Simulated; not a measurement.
# SnS: the cost of one run

Computed with an electronic-structure code (DFT PBE, scalar-relativistic, plane waves, PAW, unless a step's input says otherwise).

3 further runs of the same task are left out: 2 that didn't finish, 1 set aside as unsound or not needed.

## Step 1: The system as given

The structure is hexagonal, space group P6_3/mmc (No. 194). The conventional cell has a = 3.925 Å, b = 3.925 Å, c = 6.566 Å, α = 90.00°, β = 90.00°, γ = 120.00°. Sn (site symmetry -3m) has 6 S at 2.80 Å as nearest neighbours. S (site symmetry -6m2) is surrounded by 6 Sn at 2.80 Å.

Structure file:

```
CELL_PARAMETERS angstrom
3.92520 0.00000 0.00000
-1.96260 3.39932 0.00000
0.00000 0.00000 6.56631
ATOMIC_POSITIONS crystal
Sn 0.00000 0.00000 0.00000
Sn 0.00000 0.00000 0.50000
S 0.33333 0.66667 0.25000
S 0.66667 0.33333 0.75000
```

A structure generator made this guess: species swapped into a database cell of FeS (P6_3/mmc, No. 194), with Sn on the Fe sites. The dimensions are guesses.

## Step 2: A first look at the guess

input.yaml

```yaml
crystal:
  lattice:
    - [3.92519932, 0.0, 0.0]
    - [-1.96259966, 3.39932233, 0.0]
    - [0.0, 0.0, 6.56630591]
  atoms:
    - { symbol: Sn, position: [0.0, 0.0, 0.0] }
    - { symbol: Sn, position: [0.0, 0.0, 0.5] }
    - { symbol: S, position: [0.33333333, 0.66666667, 0.25] }
    - { symbol: S, position: [0.66666667, 0.33333333, 0.75] }
basis:
  ecutwfc: 420
kpoints:
  mp_grid: { grid: [6, 6, 4] }
hamiltonian:
  xc: pbe
scf:
  occupations: { method: gaussian, width: 0.1 }
  lower_state_search: "off"
output:
  forces: true
  stress: true
  eigenvalues: true
```

Started as:

```
dft run input.yaml --threads 1 --pin off --max-ram 2048MiB --backend cpu --events-out ev --progress --plain --runs-dir out
```

What time and memory should one allow on 1 thread of Intel Xeon Platinum 8375C at 2.90GHz (Ice Lake), shared host?

About 2.7 s, with a peak of 0.41 GiB.
